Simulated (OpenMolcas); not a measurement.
**One shape, several levels: doublet CHClFNSi+**

Wanted: a comparison of 5 runs (UM06-L/6-31G*, UPBE0/6-31G*, UB3LYP/6-31G*, ROMP2/6-31G*, ROCCSD(T)/6-31G*) of doublet CHClFNSi+. 

The calculation is run with OpenMolcas 26.06.

## (1) Starting point

CHClFNSi+ has 6 atoms, charge +1, and is taken as a doublet. SMILES of the parent species: `FC1=N[SiH]1Cl`. The coordinates come from a PBE0-D4/def2-TZVP relaxation. That shape belongs to the parent species and isn't relaxed for this state.

Bond lengths: F1–C2 1.310 Å, C2–N3 1.270 Å, C2–Si4 1.756 Å, N3–Si4 1.774 Å, Si4–Cl5 2.023 Å, Si4–H6 1.469 Å. Angles: F1–C2–N3 128.1°, F1–C2–Si4 162.2°, N3–C2–Si4 69.7°, C2–N3–Si4 68.1°, C2–Si4–N3 42.2°, C2–Si4–Cl5 123.2°, N3–Si4–Cl5 119.8°, C2–Si4–H6 125.2°, N3–Si4–H6 120.9°, Cl5–Si4–H6 109.4°.

## (2) A single-point energy at UM06-L/6-31G(d) (spherical functions) (run 1)

Contents of run.inp:

```
>>> EXPORT MOLCAS_PRINT=2

&GATEWAY
 BASLIB = $CurrDir
 COORD
 6
 bohr
 F      0.29914365    -4.31103221    -1.20696808
 C      0.40931468    -1.97230716    -0.40081091
 N      2.34382731    -0.74020572     0.30424591
 Si    -0.44200694     1.12098554     0.44370769
 Cl    -0.99342902     3.91211102    -2.10987922
 H     -1.53748117     1.86969503     2.88258823
 BASIS = 6-31Gs
 GROUP = NoSym

&SEWARD
 GRIDINPUT
 Grid=UltraFine
 End of Grid

&SCF
 UHF
 CHARGE = 1
 SPIN = 2
 KSDFT = M06L
 THRESHOLDS = 1e-10 1e-07 1e-07 1e-05
 PRORBITALS = 1 1
```

The basis set 6-31G* is read from a file made from the Basis Set Exchange's data (not shown).

Started as:

```console
export MOLCAS_MEM=1860
pymolcas run.inp > run.log
```

Standard output:

```text
--- Start Module: gateway ---
[...]
--- Stop Module: gateway /rc=_RC_ALL_IS_WELL_ ---
--- Start Module: seward ---
[...]
      Basis functions           80
--- Stop Module: seward /rc=_RC_ALL_IS_WELL_ ---
[...]
--- Start Module: scf ---
[...]
       Convergence after  27 Iterations
[...]
::    Total KS-DFT energy                            -942.5615748763
[...]
      Total spin, S                                     0.5017428887
[...]
      Total electronic charge=   53.000000
      Total            charge=    1.000000
[...]
      Dipole Moment (debye):
      Origin of the operator (angstrom)=   -0.0254    0.2628   -0.3980
                   X= -8.0287E-01               Y= -6.7458E-01               Z=  2.0474E+00           Total=  2.3004E+00
      Center of Charge (angstrom)
[...]
--- Stop Module: scf /rc=_RC_ALL_IS_WELL_ ---
[...]
```

Wall time 91 s (1 thread of AMD EPYC 7R43 (Zen 3), shared host); peak memory 0.44 GiB.

## (3) A single-point energy at UPBE0/6-31G(d) (spherical functions) (run 2)

Contents of calc.inp:

```
* CHClFNSi Kohn-Sham DFT

&GATEWAY
 BasLib = $CurrDir
 Coord
 6
 angstrom
 F        0.158300      -2.281300      -0.638700
 C        0.216600      -1.043700      -0.212100
 N        1.240300      -0.391700       0.161000
 Si      -0.233900       0.593200       0.234800
 Cl      -0.525700       2.070200      -1.116500
 H       -0.813600       0.989400       1.525400
 Basis = 6-31Gs
 Group = NoSym

&SEWARD
 GridInput
 Grid=UltraFine
 End of Grid

&SCF
 UHF
 Charge = 1
 Spin = 2
 KSDFT = PBE0
 Thresholds = 1e-10 1e-07 1e-07 1e-05
 PrOrbitals = 0
```

The basis set 6-31G* is read from a file made from the Basis Set Exchange's data (not shown).

Started as:

```console
export MOLCAS_MEM=1860
pymolcas calc.inp > calc.log
```

Standard output:

```text
--- Start Module: gateway ---
[...]
--- Stop Module: gateway /rc=_RC_ALL_IS_WELL_ ---
--- Start Module: seward ---
[...]
      Basis functions           80
--- Stop Module: seward /rc=_RC_ALL_IS_WELL_ ---
[...]
--- Start Module: scf ---
[...]
       Convergence after  23 Iterations
[...]
::    Total KS-DFT energy                            -942.1066290096
[...]
      Total spin, S                                     0.5028352704
[...]
      Total electronic charge=   53.000000
      Total            charge=    1.000000
[...]
      Dipole Moment (debye):
      Origin of the operator (angstrom)=   -0.0254    0.2628   -0.3980
                   X= -6.8733E-01               Y= -7.7960E-01               Z=  2.2174E+00           Total=  2.4489E+00
      Center of Charge (angstrom)
[...]
--- Stop Module: scf /rc=_RC_ALL_IS_WELL_ ---
[...]
```

Run time: 61 s. Hardware: 1 thread of AMD EPYC 7R43 (Zen 3), shared host; peak memory 0.44 GiB.

## (4) A single-point energy at UB3LYP/6-31G(d) (Cartesian functions) (run 3)

Contents of job.input:

```
* CHClFNSi Kohn-Sham DFT
>>> EXPORT MOLCAS_PRINT=2

&gateway
  baslib = $CurrDir
  coord
  6
  angstrom
  F        0.158300      -2.281300      -0.638700
  C        0.216600      -1.043700      -0.212100
  N        1.240300      -0.391700       0.161000
  Si      -0.233900       0.593200       0.234800
  Cl      -0.525700       2.070200      -1.116500
  H       -0.813600       0.989400       1.525400
  basis = 6-31Gs
  group = NoSym

&seward
  gridinput
  Grid=UltraFine
  End of Grid

&scf
  uhf
  charge = 1
  spin = 2
  ksdft = B3LYP
  thresholds = 1e-10 1e-07 1e-07 1e-05
  prorbitals = 1 1
```

The basis set 6-31G* is read from a file made from the Basis Set Exchange's data (not shown).

Started as:

```console
export MOLCAS_MEM=1860
pymolcas job.input > job.log
```

Standard output:

```text
--- Start Module: gateway ---
[...]
--- Stop Module: gateway /rc=_RC_ALL_IS_WELL_ ---
--- Start Module: seward ---
[...]
      Basis functions           85
--- Stop Module: seward /rc=_RC_ALL_IS_WELL_ ---
[...]
--- Start Module: scf ---
[...]
       Convergence after  24 Iterations
[...]
::    Total KS-DFT energy                            -942.6126375562
[...]
      Total spin, S                                     0.5024011518
[...]
      Total electronic charge=   53.000000
      Total            charge=    1.000000
[...]
      Dipole Moment (debye):
      Origin of the operator (angstrom)=   -0.0254    0.2628   -0.3980
                   X= -7.3666E-01               Y= -6.6327E-01               Z=  2.1376E+00           Total=  2.3563E+00
      Center of Charge (angstrom)
[...]
--- Stop Module: scf /rc=_RC_ALL_IS_WELL_ ---
[...]
```

It took 77 s on 1 thread of AMD EPYC 7R43 (Zen 3), shared host; peak memory 0.46 GiB.

Run 4 isn't shown in full; the table further down has it.

## (5) A single-point energy at ROCCSD(T)/6-31G(d) (spherical functions) (run 5)

Contents of mol.input:

```
&GATEWAY
  BasLib=$CurrDir
  Coord
  6
  angstrom
  F        0.158300      -2.281300      -0.638700
  C        0.216600      -1.043700      -0.212100
  N        1.240300      -0.391700       0.161000
  Si      -0.233900       0.593200       0.234800
  Cl      -0.525700       2.070200      -1.116500
  H       -0.813600       0.989400       1.525400
  Basis=6-31Gs
  Group=NoSym

&SEWARD

&SCF
  UHF
  Charge=1
  Spin=2
  Thresholds=1e-10 1e-07 1e-07 1e-05
  PrOrbitals=1 1

&RASSCF
  FileOrb=$Project.UnaOrb
  Spin=2
  Nactel=1 0 0
  Inactive=26
  Ras2=1
  OutOrbitals=Canonical
  OrbListing=Nothing

&MOTRA
  JobIph
  Frozen=13

&CCSDT
  CCT
  Triples=3
  Iterations=80
  Accuracy=1e-08
  Extrapolation=5 4
```

The basis set 6-31G* is read from a file made from the Basis Set Exchange's data (not shown).

Started as:

```console
export MOLCAS_MEM=1860
pymolcas mol.input > mol.log
```

Standard output:

```text
--- Start Module: gateway ---
[...]
--- Stop Module: gateway /rc=_RC_ALL_IS_WELL_ ---
[...]
      Basis functions           80
[...]
       Convergence after  29 Iterations
[...]
::    Total SCF energy                               -940.3829868665
[...]
      Total spin, S                                     0.5236477642
[...]
      Number of active orbitals                  1
[...]
      Spin quantum number                      0.5
[...]
      Active orbitals                            1
[...]
      Number of CSFs                             1
[...]
      Number of root(s) required                 1
[...]
      Convergence after 10 iterations
[...]
      printout of CI-coefficients larger than  0.05 for root  1
      energy=    -940.375474
      conf/sym  1     Coeff  Weight
             1  u   1.00000 1.00000
      Natural orbitals and occupation numbers for root  1
      sym 1:   1.000000
      ************************************************************************************************************************
      *                                                    Final results                                                     *
[...]
::    RASSCF root number  1 Total energy:   -940.37547433
[...]
      Total electronic charge=   53.000000
      Total            charge=    1.000000
[...]
      Dipole Moment (debye):
      Origin of the operator (angstrom)=   -0.0254    0.2628   -0.3980
                   X= -3.8372E-01               Y= -1.0637E+00               Z=  2.7339E+00           Total=  2.9585E+00
      Center of Charge (angstrom)
[...]
--- Start Module: motra ---
[...]
      *** WARNING: Default frozen orbitals is overwritten by user input.
      *** Default values:  10
[...]
--- Stop Module: motra /rc=_RC_ALL_IS_WELL_ ---
[...]
--- Start Module: ccsdt ---
[...]
      Convergence after                    29  Iterations
      Total energy (diff) :    -941.04287714      -0.00000001
[...]
 METHOD                       : CCSD+T(CCSD)+<T3(1)WT1>+<T3(1)UT2> = CCSD(T)
[...]
       CCSD     =      -941.0428771401836
[...]
--- Stop Module: ccsdt /rc=_RC_ALL_IS_WELL_ ---
[...]
```

Run time: 93 s. Hardware: 1 thread of AMD EPYC 7R43 (Zen 3), shared host; peak memory 0.44 GiB.

## (6) All runs side by side

```csv
run,level,Cartesian functions,integration grid,energy (Eh),HOMO energy (eV),LUMO energy (eV),⟨S²⟩,wall time
1,UM06-L/6-31G* (spherical functions),no,UltraFine,-942.561575,-14.27,-13.01,0.753,91 s
2,UPBE0/6-31G* (spherical functions),no,UltraFine,-942.106629,-15.34,-12.12,0.756,61 s
3,UB3LYP/6-31G* (Cartesian functions),yes,UltraFine,-942.612638,-15.06,-12.35,0.755,77 s
4,ROMP2/6-31G* (spherical functions),no,–,-941.020599,–,–,–,24 s
5,ROCCSD(T)/6-31G* (spherical functions),no,–,-941.067529,–,–,–,93 s
```

## (7) What came out

```
             quantity          value
  run 5: total energy  -941.06753 Eh
run 5: (T) correction     -24.65 mEh
```

Totals of different functionals can't be ranked against each other. All runs together took 5.7 min, the longest 93 s.
